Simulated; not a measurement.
CmAs, 2 atoms in the cell. It takes space group Fm-3m (No. 225, cubic). The conventional cell has a = 5.901 Å, b = 5.901 Å, c = 5.901 Å, α = 90.00°, β = 90.00°, γ = 90.00°. Cm (site symmetry m-3m) is surrounded by 6 As at 2.95 Å. As (site symmetry m-3m) is surrounded by 6 Cm at 2.95 Å. 

- Program: an electronic-structure code
- Task: single point
- Functional: LDA
- Potentials or basis: all-electron LAPW, scalar-relativistic
- Cutoff: 232 eV (chosen from the basis error)
- Basis error allowed: 0.001 eV/atom
- k mesh: 8 × 8 × 8
- Occupations: gaussian, width 0.01 eV
- Spin: collinear spin, program default start
- Hubbard terms: Cm f U = 4 eV

Potentials or basis: all-electron LAPW, scalar-relativistic.

Launch:

```sh
$ dft run input.yaml --threads 2 --pin off --max-ram 6144MiB --backend cpu --events-out ev --progress --plain --runs-dir out
```

Hardware: 2 threads of Arm Neoverse V1, with other jobs on the host.

Problem. How long does it take, and how much memory?

Solution. Wall time 15 s on 2 threads of Arm Neoverse V1 (shared host), peak memory 0.5 GiB. Counts: scf iterations 10, plane waves 411, k points 29, bands 36.
